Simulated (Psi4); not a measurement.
**AsH2 (SMILES [AsH2]) at UTPSS/cc-pVTZ**

What is the energy change on altering one bond length of AsH2 at UTPSS/cc-pVTZ? 

Program for the calculation: Psi4 1.11.

## Step 1: The molecule

The species is AsH2 (3 atoms), meant as a doublet with charge 0. SMILES: `[AsH2]`. The coordinates come from a PBE0-D4/def2-TZVP relaxation.

Bond lengths: As1–H2 1.526 Å, As1–H3 1.526 Å. Angles: H2–As1–H3 90.7°.

## Step 2: Energy and gradient at UTPSS/cc-pVTZ

File ash2.json:

```json
{
 "schema_name": "qcschema_input",
 "schema_version": 1,
 "molecule": {
  "schema_name": "qcschema_molecule",
  "schema_version": 2,
  "symbols": ["As", "H", "H"],
  "geometry": [-1.08339888, 0.61875302, -0.51927784, 1.28578855, 1.50371177, 0.86759216, -0.20237077, -2.12246479, -0.34831432],
  "molecular_charge": 0,
  "molecular_multiplicity": 2,
  "fix_symmetry": "c1"
 },
 "driver": "gradient",
 "model": {
  "method": "tpss",
  "basis": "cc-pVTZ"
 },
 "keywords": {
  "reference": "uks",
  "puream": true,
  "e_convergence": 1e-09,
  "d_convergence": 1e-08,
  "scf_type": "pk",
  "dft_radial_points": 99,
  "dft_spherical_points": 590,
  "maxiter": 100
 }
}
```

On the command line:

```
$ psi4 --qcschema ash2.json -n 1 --memory 2200MB
```

stdout:

```text
Psi4 1.11 release

gradient() will perform analytic gradient computation.

   => Loading Basis Set <=

    Name: CC-PVTZ
    Role: ORBITAL
    Keyword: BASIS

         ---------------------------------------------------------
                                   SCF
                              UKS Reference
                        1 Threads,   2098 MiB Core
         ---------------------------------------------------------

  ==> Geometry <==

    Molecular point group: c1
    Full point group: Cs

    Geometry (in Bohr), charge = 0, multiplicity = 2:

       Center              X                  Y                   Z               Mass
    ------------   -----------------  -----------------  -----------------  -----------------
         AS          -0.047152438232     0.024433783938    -0.000000000000    74.921594570000
         H            2.696719600054     0.913689485118     0.000000000000     1.007825032230
         H            0.808587122109    -2.730094114361     0.000000000000     1.007825032230

  Running in c1 symmetry.

  Rotational constants: A =      7.46381  B =      7.09317  C =      3.63689 [cm^-1]
  Rotational constants: A = 223759.52957  B = 212647.79605  C = 109031.10011 [MHz]
  Nuclear repulsion =   23.125517310737862

  Charge       = 0
  Multiplicity = 2
  Electrons    = 35
  Nalpha       = 18
  Nbeta        = 17

  ==> Algorithm <==

  SCF Algorithm Type is PK.
  DIIS enabled.
  MOM disabled.
  Fractional occupation disabled.
  Guess Type is SAD.
  Energy threshold   = 1.00e-09
  Density threshold  = 1.00e-08
  Integral threshold = 1.00e-12

  ==> Primary Basis <==

  Basis Set: CC-PVTZ
    Blend: CC-PVTZ
    Number of shells: 27
    Number of basis functions: 71
    Number of Cartesian functions: 79
    Spherical Harmonics?: true
    Max angular momentum: 3

  ==> DFT Potential <==

   => LibXC <=

    Version 7.1.2

   => Composite Functional: TPSS <=

    TPSS Meta-GGA XC Functional

    Deriv               =              1
    GGA                 =           TRUE
    Meta                =           TRUE

    Exchange Hybrid     =          FALSE
    MP2 Hybrid          =          FALSE

   => Exchange Functionals <=

    1.0000   XC_MGGA_X_TPSS

   => Correlation Functionals <=

    1.0000   XC_MGGA_C_TPSS

   => LibXC Density Thresholds  <==

    XC_MGGA_C_TPSS:  1.00E-15
    XC_MGGA_X_TPSS:  1.00E-15

   => Molecular Quadrature <=

    Radial Scheme          =       TREUTLER
    Pruning Scheme         =           NONE
    Nuclear Scheme         =       TREUTLER

    Blocking Scheme        =         OCTREE
    BS radius alpha        =              1
    Pruning alpha          =              1
    Radial Points          =             99
    Spherical Points       =            590
    Total Points           =         167449
    Total Blocks           =           1296
    Max Points             =            256
    Max Functions          =             71
    Weights Tolerance      =       1.00E-15

  ==> Integral Setup <==

  Using in-core PK algorithm.
   Calculation information:
      Number of atoms:                   3
      Number of AO shells:              27
      Number of primitives:            135
      Number of atomic orbitals:        79
      Number of basis functions:        71

      Integral cutoff                 1.00e-12
      Number of threads:                 1

  Performing in-core PK
  Using 6535692 doubles for integral storage.
  We computed 71631 shell quartets total.
  Whereas there are 71631 unique shell quartets.

  ==> DiskJK: Disk-Based J/K Matrices <==

    J tasked:                  Yes
    K tasked:                   No
    wK tasked:                  No
    Memory [MiB]:              722
    Schwarz Cutoff:          1E-12

  Cached 100.0% of DFT collocation blocks in 0.831 [GiB].

  Minimum eigenvalue in the overlap matrix is 3.4852740629E-03.
  Reciprocal condition number of the overlap matrix is 7.7462231327E-04.
    Using symmetric orthogonalization.

  ==> Pre-Iterations <==

  SCF Guess: Superposition of Atomic Densities via on-the-fly atomic UHF (no occupation information).

   -------------------------
    Irrep   Nso     Nmo
   -------------------------
     A         71      71
   -------------------------
    Total      71      71
   -------------------------

  ==> Iterations <==

                        Total Energy        Delta E     RMS |[F,P]|

   @UKS iter SAD: -2234.01242751336667   -2.23401e+03   0.00000e+00
   @UKS iter   1: -2236.03624104864048   -2.02381e+00   2.85736e-02 DIIS/ADIIS
   @UKS iter   2: -2235.28561259413846    7.50628e-01   4.45520e-02 DIIS/ADIIS
   @UKS iter   3: -2237.02654630351208   -1.74093e+00   2.44434e-03 DIIS/ADIIS
   @UKS iter   4: -2237.03420952462102   -7.66322e-03   2.68145e-04 DIIS/ADIIS
   @UKS iter   5: -2237.03444477158928   -2.35247e-04   5.10040e-05 DIIS
   @UKS iter   6: -2237.03445306855019   -8.29696e-06   2.23117e-05 DIIS
   @UKS iter   7: -2237.03445521524463   -2.14669e-06   2.25770e-06 DIIS
   @UKS iter   8: -2237.03445525690859   -4.16640e-08   4.44776e-07 DIIS
   @UKS iter   9: -2237.03445525878942   -1.88084e-09   6.54190e-08 DIIS
   @UKS iter  10: -2237.03445525882398   -3.45608e-11   1.21845e-08 DIIS
   @UKS iter  11: -2237.03445525882444   -4.54747e-13   1.23917e-09 DIIS
  Energy and wave function converged.

  ==> Post-Iterations <==

   Electrons on quadrature grid:
      Nalpha   =   18.0000000675 ; deviation = 6.747e-08
      Nbeta    =   17.0000000701 ; deviation = 7.012e-08
      Ntotal   =   35.0000001376 ; deviation = 1.376e-07

   @Spin Contamination Metric:   4.200407514E-03
   @S^2 Expected:                7.500000000E-01
   @S^2 Observed:                7.542004075E-01
   @S   Expected:                5.000000000E-01
   @S   Observed:                5.000000000E-01

    Orbital Energies [Eh]
    ---------------------

    Alpha Occupied:

       1A   -424.814058     2A    -53.342908     3A    -47.649032
       4A    -47.647475     5A    -47.646416     6A     -6.804827
       7A     -4.880213     8A     -4.876727     9A     -4.873131
      10A     -1.521942    11A     -1.521248    12A     -1.518466
      13A     -1.516582    14A     -1.515115    15A     -0.582678
      16A     -0.339565    17A     -0.280136    18A     -0.214891

    Alpha Virtual:

      19A     -0.010212    20A      0.010986    21A      0.153822
      22A      0.164472    23A      0.191218    24A      0.193914
      25A      0.218528    26A      0.218586    27A      0.223030
      28A      0.299398    29A      0.341854    30A      0.424356
      31A      0.501702    32A      0.700426    33A      0.742418
      34A      0.765078    35A      0.813014    36A      0.972646
      37A      1.038607    38A      1.104692    39A      1.237843
      40A      1.243957    41A      1.245440    42A      1.250675
      43A      1.305985    44A      1.322337    45A      1.371538
      46A      1.385177    47A      1.387514    48A      1.417658
      49A      1.459871    50A      1.471717    51A      1.508991
      52A      1.903876    53A      2.277277    54A      2.639956
      55A      3.054351    56A      3.204275    57A      3.241937
      58A      3.291066    59A      3.343186    60A      3.500009
      61A      3.573085    62A      3.608292    63A      3.734535
      64A      3.901893    65A      3.935939    66A      3.939190
      67A      3.944463    68A      4.111297    69A      4.126613
      70A      4.728922    71A      4.880013

    Beta Occupied:

       1A   -424.812707     2A    -53.342689     3A    -47.647109
       4A    -47.646855     5A    -47.646071     6A     -6.803022
       7A     -4.875903     8A     -4.875537     9A     -4.872374
      10A     -1.516618    11A     -1.516338    12A     -1.515820
      13A     -1.513651    14A     -1.513426    15A     -0.556901
      16A     -0.334658    17A     -0.268143

    Beta Virtual:

      18A     -0.148641    19A     -0.003241    20A      0.022573
      21A      0.167274    22A      0.173643    23A      0.208155
      24A      0.218675    25A      0.225424    26A      0.253666
      27A      0.256754    28A      0.303188    29A      0.352416
      30A      0.445343    31A      0.510531    32A      0.711636
      33A      0.748447    34A      0.785345    35A      0.820936
      36A      0.984181    37A      1.064961    38A      1.135215
      39A      1.255420    40A      1.262709    41A      1.280100
      42A      1.283056    43A      1.340728    44A      1.343811
      45A      1.392022    46A      1.394291    47A      1.407915
      48A      1.445680    49A      1.469913    50A      1.483126
      51A      1.522573    52A      1.920963    53A      2.294437
      54A      2.653890    55A      3.063320    56A      3.206520
      57A      3.249762    58A      3.298382    59A      3.346405
      60A      3.520429    61A      3.608890    62A      3.645395
      63A      3.762586    64A      3.905790    65A      3.945432
      66A      3.949250    67A      3.963247    68A      4.139636
      69A      4.140108    70A      4.751541    71A      4.906954

    Final Occupation by Irrep:
              A
    DOCC [    17 ]
    SOCC [     1 ]
    NA   [    18 ]
    NB   [    17 ]

  @UKS Final Energy: -2237.03445525882444

   => Energetics <=

    Nuclear Repulsion Energy =             23.1255173107378624
    One-Electron Energy =               -3160.8373103939065913
    Two-Electron Energy =                 984.3672516824979084
    DFT Exchange-Correlation Energy =     -83.6899138581535311
    Empirical Dispersion Energy =           0.0000000000000000
    VV10 Nonlocal Energy =                  0.0000000000000000
    Total Energy =                      -2237.0344552588244369

  UHF NO Occupations:
  HONO-2 :   16  A 1.9996007
  HONO-1 :   17  A 1.9985655
  HONO-0 :   18  A 1.0000000
  LUNO+0 :   19  A 0.0014345
  LUNO+1 :   20  A 0.0003993
  LUNO+2 :   21  A 0.0002420
  LUNO+3 :   22  A 0.0000103

Computation Completed

Properties will be evaluated at   0.000000,   0.000000,   0.000000 [a0]

Properties computed using the SCF density matrix

 Multipole Moments:

 ------------------------------------------------------------------------------------
     Multipole            Electronic (a.u.)      Nuclear  (a.u.)        Total (a.u.)
 ------------------------------------------------------------------------------------

 L = 1.  Multiply by 2.5417464519 to convert [e a0] to [Debye]
 Dipole X            :         -1.8492339            1.9492763            0.1000424
 Dipole Y            :          0.9582549           -1.0100898           -0.0518349
 Dipole Z            :         -0.0000000            0.0000000           -0.0000000
 Magnitude           :                                                    0.1126736

 ------------------------------------------------------------------------------------

	total time  =         87 seconds =       1.45 minutes

         ------------------------------------------------------------
                                   SCF GRAD
         ------------------------------------------------------------

  ==> Geometry <==

    Molecular point group: c1
    Full point group: Cs

    Geometry (in Bohr), charge = 0, multiplicity = 2:

       Center              X                  Y                   Z               Mass
    ------------   -----------------  -----------------  -----------------  -----------------
         AS          -0.047152438232     0.024433783938    -0.000000000000    74.921594570000
         H            2.696719600054     0.913689485118     0.000000000000     1.007825032230
         H            0.808587122109    -2.730094114361     0.000000000000     1.007825032230

  Nuclear repulsion =   23.125517310737862

  ==> Basis Set <==

  Basis Set: CC-PVTZ
    Blend: CC-PVTZ
    Number of shells: 27
    Number of basis functions: 71
    Number of Cartesian functions: 79
    Spherical Harmonics?: true
    Max angular momentum: 3

  ==> DirectJKGrad: Integral-Direct SCF Gradients <==

    Gradient:                    1
    J tasked:                  Yes
    K tasked:                   No
    wK tasked:                  No
    Integrals threads:           1
    Schwarz Cutoff:          1E-12

  ==> DFT Potential <==

   => LibXC <=

    Version 7.1.2

   => Composite Functional: TPSS <=

    TPSS Meta-GGA XC Functional

    Deriv               =              1
    GGA                 =           TRUE
    Meta                =           TRUE

    Exchange Hybrid     =          FALSE
    MP2 Hybrid          =          FALSE

   => Exchange Functionals <=

    1.0000   XC_MGGA_X_TPSS

   => Correlation Functionals <=

    1.0000   XC_MGGA_C_TPSS

   => LibXC Density Thresholds  <==

    XC_MGGA_C_TPSS:  1.00E-15
    XC_MGGA_X_TPSS:  1.00E-15

   => Molecular Quadrature <=

    Radial Scheme          =       TREUTLER
    Pruning Scheme         =           NONE
    Nuclear Scheme         =       TREUTLER

    Blocking Scheme        =         OCTREE
    BS radius alpha        =              1
    Pruning alpha          =              1
    Radial Points          =             99
    Spherical Points       =            590
    Total Points           =         167449
    Total Blocks           =           1296
    Max Points             =            256
    Max Functions          =             71
    Weights Tolerance      =       1.00E-15

  -Total Gradient:
     Atom            X                  Y                   Z
    ------   -----------------  -----------------  -----------------
       1        0.002084748231    -0.001077671697    -0.000000000000
       2       -0.001521813957    -0.000376712465    -0.000000000000
       3       -0.000568815520     0.001457432901    -0.000000000000

	total time  =         98 seconds =       1.63 minutes

    Psi4 run time: 0:03:05.29
```

The result, in JSON:

```text
{
 "driver": "gradient",
 "model": {
  "method": "tpss",
  "basis": "cc-pVTZ"
 },
 "success": true,
 "return_result": [0.0020847482311548426, -0.0010776716973089073, -2.648934088757897e-13, -0.0015218139573911493, -0.00037671246529182023, -7.129288279047986e-16, -0.0005688155203679435, 0.0014574329012008447, -1.5382838764325597e-15],
 "properties": {
  "calcinfo_nbasis": 71,
  "calcinfo_nmo": 71,
  "calcinfo_nalpha": 18,
  "calcinfo_nbeta": 17,
  "calcinfo_natom": 3,
  "nuclear_repulsion_energy": 23.125517310737862,
  "return_energy": -2237.0344552588244,
  "return_gradient": [0.0020847482311548426, -0.0010776716973089073, -2.648934088757897e-13, -0.0015218139573911493, -0.00037671246529182023, -7.129288279047986e-16, -0.0005688155203679435, 0.0014574329012008447, -1.5382838764325597e-15],
  "scf_one_electron_energy": -3160.8373103939066,
  "scf_two_electron_energy": 984.3672516824979,
  "scf_xc_energy": -83.68991385815353,
  "scf_dipole_moment": [0.1000423548868965, -0.051834902146270734, -3.1269871552365558e-15],
  "scf_total_energy": -2237.0344552588244,
  "scf_total_gradient": [0.0020847482311548426, -0.0010776716973089073, -2.648934088757897e-13, -0.0015218139573911493, -0.00037671246529182023, -7.129288279047986e-16, -0.0005688155203679435, 0.0014574329012008447, -1.5382838764325597e-15],
  "scf_iterations": 11
 }
}
```

Wall time 3.2 min (1 thread of Intel Xeon at 2.50GHz (Skylake/Cascade Lake), shared host); peak memory 1.9 GiB.

(Continued in part 2 of 2.)
